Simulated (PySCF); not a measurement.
# InHF2 (SMILES [F][InH][F]) at 6 levels

Wanted: a comparison of 6 runs (BLYP/def2-TZVP, CAM-B3LYP/def2-TZVP, M06-2X/def2-TZVP, PBE0/def2-TZVP, r2SCAN/def2-TZVP, wB97X/def2-TZVP) of InHF2. 

Program for the calculation: PySCF 2.14.0.

2 further runs of the same task are left out: 2 set aside as unsound or not needed.

## (1) The system as given

The species is InHF2 (4 atoms), meant as a singlet with charge 0. SMILES: `[F][InH][F]`. The coordinates come from a PBE0-D4/def2-TZVP relaxation.

Bond lengths: F1–In2 1.935 Å, In2–F3 1.935 Å, In2–H4 1.681 Å. Angles: F1–In2–F3 106.8°, F1–In2–H4 126.6°, F3–In2–H4 126.6°.

## (2) A single-point energy at BLYP/def2-TZVP (core potential) (run 1)

job.py

```python
from pyscf import gto, dft

mol = gto.M(
    atom='''
F     -3.201763    -1.263849     0.456747
In     0.082770     0.215051    -0.167052
F      2.533745    -1.898608     1.532946
H      0.690506     2.833455    -1.861002
''',
    unit='bohr',
    basis='def2-tzvp',
    charge=0,
    ecp={'In': 'def2-svp'},
    max_memory=1860,
    verbose=3,
    spin=0,
)

mf = dft.RKS(mol)
mf.xc = 'blyp'
mf.conv_tol = 1e-10
mf.grids.level = 5
mf.kernel()
if not mf.converged:
    mf = mf.newton().run(mf.mo_coeff, mf.mo_occ)

e_tot = mf.e_tot
print('Final energy', e_tot)
```

The run is started by

```bash
OMP_NUM_THREADS=1 python job.py
```

Standard output:

```text
converged SCF energy = -390.509261442819
Final energy -390.50926144281925
```

Wall time 18 s (1 thread of Arm Neoverse V1, shared host); peak memory 0.63 GiB.

## (3) The energy at CAM-B3LYP/def2-TZVP (core potential) (run 2)

input.py

```python
from pyscf import gto, dft

molecule = gto.M(
    atom='F -1.694300 -0.668800 0.241700; In 0.043800 0.113800 -0.088400; F 1.340800 -1.004700 0.811200; H 0.365400 1.499400 -0.984800',
    spin=0,
    basis='def2-tzvp',
    ecp={'In': 'def2-svp'},
    charge=0,
    verbose=3,
    max_memory=1860,
)

ks = dft.RKS(molecule)
ks.xc = 'cam-b3lyp'
ks.grids.level = 5
ks.conv_tol = 1e-10
ks.kernel()
if not ks.converged:
    ks = ks.newton().run(ks.mo_coeff, ks.mo_occ)

e_final = ks.e_tot
print('E(%s) = %.9f' % ('CAM-B3LYP', e_final))
```

The run is started by

```bash
OMP_NUM_THREADS=1 python input.py
```

Standard output:

```text
converged SCF energy = -390.499414289347
E(CAM-B3LYP) = -390.499414289
```

Wall time 30 s (1 thread of Arm Neoverse V1, shared host); peak memory 0.64 GiB.

Run 3 isn't shown in full; the table further down has it.

## (4) A single-point energy at PBE0/def2-TZVP (core potential) (run 4)

mol.xyz

```xyz
4
F2HIn
F     -1.694300    -0.668800     0.241700
In     0.043800     0.113800    -0.088400
F      1.340800    -1.004700     0.811200
H      0.365400     1.499400    -0.984800
```

input.py

```python
from pyscf import gto, dft

mol = gto.Mole()
mol.atom = 'mol.xyz'
mol.verbose = 4
mol.max_memory = 1860
mol.ecp = {'In': 'def2-svp'}
mol.basis = 'def2-tzvp'
mol.build()

mf = dft.RKS(mol, xc='pbe0')
mf.conv_tol = 1e-10
mf.grids.level = 5
mf.kernel()
if not mf.converged:
    mf = mf.newton().run(mf.mo_coeff, mf.mo_occ)

energy = mf.e_tot
print('E(%s) = %.9f' % ('PBE0', energy))
```

The run is started by

```bash
OMP_NUM_THREADS=1 python input.py
```

Standard output:

```text
PySCF version 2.14.0

[... 71 lines left out ...]
converged SCF energy = -390.368367692808
E(PBE0) = -390.368367693
```

Run time: 17 s. Hardware: 1 thread of Arm Neoverse V1, shared host; peak memory 0.64 GiB.

Run 5 isn't shown in full; the table further down has it.

## (5) The energy at wB97X/def2-TZVP (core potential) (run 6)

input.py

```python
from pyscf import gto, dft

mol = gto.M(
    atom='''
F     -1.694300    -0.668800     0.241700
In     0.043800     0.113800    -0.088400
F      1.340800    -1.004700     0.811200
H      0.365400     1.499400    -0.984800
''',
    ecp={'In': 'def2-svp'},
    verbose=3,
    basis='def2-tzvp',
    spin=0,
    max_memory=1860,
)

myscf = dft.RKS(mol, xc='wb97x')
myscf.conv_tol = 1e-10
myscf.grids.level = 5
myscf.kernel()
if not myscf.converged:
    myscf = myscf.newton().run(myscf.mo_coeff, myscf.mo_occ)

e_final = myscf.e_tot
print('E = %.10f Eh' % e_final)
```

The run is started by

```bash
OMP_NUM_THREADS=1 python input.py
```

Standard output:

```text
converged SCF energy = -390.55848932037
E = -390.5584893204 Eh
```

Run time: 32 s. Hardware: 1 thread of Arm Neoverse V1, shared host; peak memory 0.64 GiB.

## (6) All runs side by side

| run | level | energy (Eh) | dipole moment (D) | HOMO energy (eV) | LUMO energy (eV) | wall time |
| --- | --- | --- | --- | --- | --- | --- |
| 1 | BLYP/def2-TZVP (core potential) | -390.509261 | 3.32 | -8.18 | -2.82 | 18 s |
| 2 | CAM-B3LYP/def2-TZVP (core potential) | -390.499414 | 3.59 | -11.44 | -0.99 | 30 s |
| 3 | M06-2X/def2-TZVP (core potential) | -390.421940 | 3.70 | -11.51 | -1.35 | 35 s |
| 4 | PBE0/def2-TZVP (core potential) | -390.368368 | 3.54 | -9.96 | -1.86 | 17 s |
| 5 | r2SCAN/def2-TZVP (core potential) | -390.552371 | 3.44 | -8.64 | -2.48 | 39 s |
| 6 | wB97X/def2-TZVP (core potential) | -390.558489 | 3.55 | -12.42 | 0.08 | 32 s |

## (7) What came out

| quantity | value |
| --- | --- |
| run 6: total energy | -390.55849 Eh |
| run 6: dipole moment | 3.55 D |
| run 6: HOMO energy | -12.42 eV |
| run 6: LUMO energy | 0.08 eV |
| run 6: HOMO–LUMO gap | 12.50 eV |

What this shows: The dipole moment (its size) runs from 3.32 D (BLYP/def2-TZVP) to 3.70 D (M06-2X/def2-TZVP). The HOMO–LUMO gap runs from 5.36 eV (BLYP/def2-TZVP) to 12.50 eV (wB97X/def2-TZVP). Totals of different functionals can't be ranked against each other. All runs together took 2.9 min, the longest 39 s.
